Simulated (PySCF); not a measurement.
# GeTe (SMILES [Ge][Te]): M06-L/def2-TZVP (core potential)

Aim: the vertical ionisation energy of GeTe at M06-L/def2-TZVP (core potential), from 2 runs. 

The results are computed with PySCF 2.14.0.

1 further run of the same task is left out (set aside as unsound or not needed).

### Step 1. Starting point

The species is GeTe (2 atoms), meant as a singlet with charge 0. As SMILES, `[Ge][Te]`. Geometry: the measured bond length.

Bond lengths: Ge1–Te2 2.340 Å.

### Step 2. A single-point energy at M06-L/def2-TZVP (core potential)

input.xyz

```xyz
2
GeTe
Ge     0.000000     0.000000     0.000000
Te     0.000000     0.000000     2.340165
```

job.py

```python
from pyscf import gto, dft

mol = gto.Mole()
mol.atom = 'input.xyz'
mol.basis = 'def2-tzvp'
mol.max_memory = 1860
mol.verbose = 3
mol.ecp = {'Te': 'def2-svp'}
mol.build()

myscf = dft.RKS(mol)
myscf.xc = 'm06-l'
myscf.grids.level = 5
myscf.conv_tol = 1e-10
myscf.kernel()
if not myscf.converged:
    myscf = myscf.newton().run(myscf.mo_coeff, myscf.mo_occ)

e_final = myscf.e_tot
print('Final energy', e_final)
```

The run is started by

```sh
$ OMP_NUM_THREADS=1 python job.py
```

The program printed:

```text
converged SCF energy = -2345.17690287383
Final energy -2345.1769028738336
```

Wall time 20 s (1 thread of Arm Neoverse V2, shared host); peak memory 0.51 GiB.

### Step 3. The doublet cation at the same level

job.py

```python
from pyscf import gto, dft

mol = gto.Mole()
mol.atom = '''
Ge       0.000000       0.000000       0.000000
Te       0.000000       0.000000       2.340165
'''
mol.verbose = 4
mol.spin = 1
mol.basis = 'def2-tzvp'
mol.ecp = {'Te': 'def2-svp'}
mol.max_memory = 1860
mol.charge = 1
mol.build()

ks = dft.UKS(mol)
ks.xc = 'm06-l'
ks.conv_tol = 1e-10
ks.grids.level = 5
ks.kernel()
if not ks.converged:
    ks = ks.newton().run(ks.mo_coeff, ks.mo_occ)

e_final = ks.e_tot
print('Final energy', e_final)
```

The run is started by

```sh
$ OMP_NUM_THREADS=1 python job.py
```

The program printed:

```text
PySCF version 2.14.0

[INPUT] num. atoms = 2
[INPUT] num. electrons = 55
[INPUT] charge = 1
[INPUT] spin (= nelec alpha-beta = 2S) = 1
[INPUT] symmetry False subgroup None
[INPUT] Mole.unit = angstrom
[INPUT] Symbol           X                Y                Z      unit          X                Y                Z       unit  Magmom
[INPUT]  1 Ge     0.000000000000   0.000000000000   0.000000000000 AA    0.000000000000   0.000000000000   0.000000000000 Bohr   0.0
[INPUT]  2 Te     0.000000000000   0.000000000000   2.340165000000 AA    0.000000000000   0.000000000000   4.422270936293 Bohr   0.0

nuclear repulsion = 173.666428643519
number of shells = 32
number of NR pGTOs = 192
number of NR cGTOs = 98
basis = def2-tzvp
ecp = {'Te': 'def2-svp'}

[... 34 lines left out ...]
WARN: HOMO -0.639472571693418 >= LUMO -0.639472571693446
[... 12 lines left out ...]
WARN: beta  nocc = 27  HOMO -0.455167139379938 >= LUMO -0.455167139379915
[... 1 line left out ...]
WARN: HOMO -0.455167139379938 >= LUMO -0.455167139379915
[... 50 lines left out ...]
converged SCF energy = -2344.84508565014  <S^2> = 0.75319589  2S+1 = 2.0031933
Final energy -2344.845085650145
```

Wall time 38 s (1 thread of Arm Neoverse V2, shared host); peak memory 0.52 GiB.

### Step 4. What came out

Level: M06-L/def2-TZVP (core potential).

```
                                          quantity           value
                        singlet GeTe: total energy  -2345.17690 Eh
                       singlet GeTe: dipole moment          0.62 D
                         singlet GeTe: HOMO energy        -6.15 eV
                         singlet GeTe: LUMO energy        -2.99 eV
                       singlet GeTe: HOMO–LUMO gap         3.16 eV
                      doublet cation: total energy  -2344.84509 Eh
doublet cation: HOMO energy (highest over α and β)       -12.19 eV
 doublet cation: LUMO energy (lowest over α and β)       -11.93 eV
                              doublet cation: ⟨S²⟩           0.753
vertical ionisation energy (to the doublet cation)        9.029 eV
```

The vertical ionisation energy comes to 9.03 eV (871 kJ/mol). −ε(HOMO) before ionisation, 6.15 eV, is 2.88 eV below this ionisation energy.
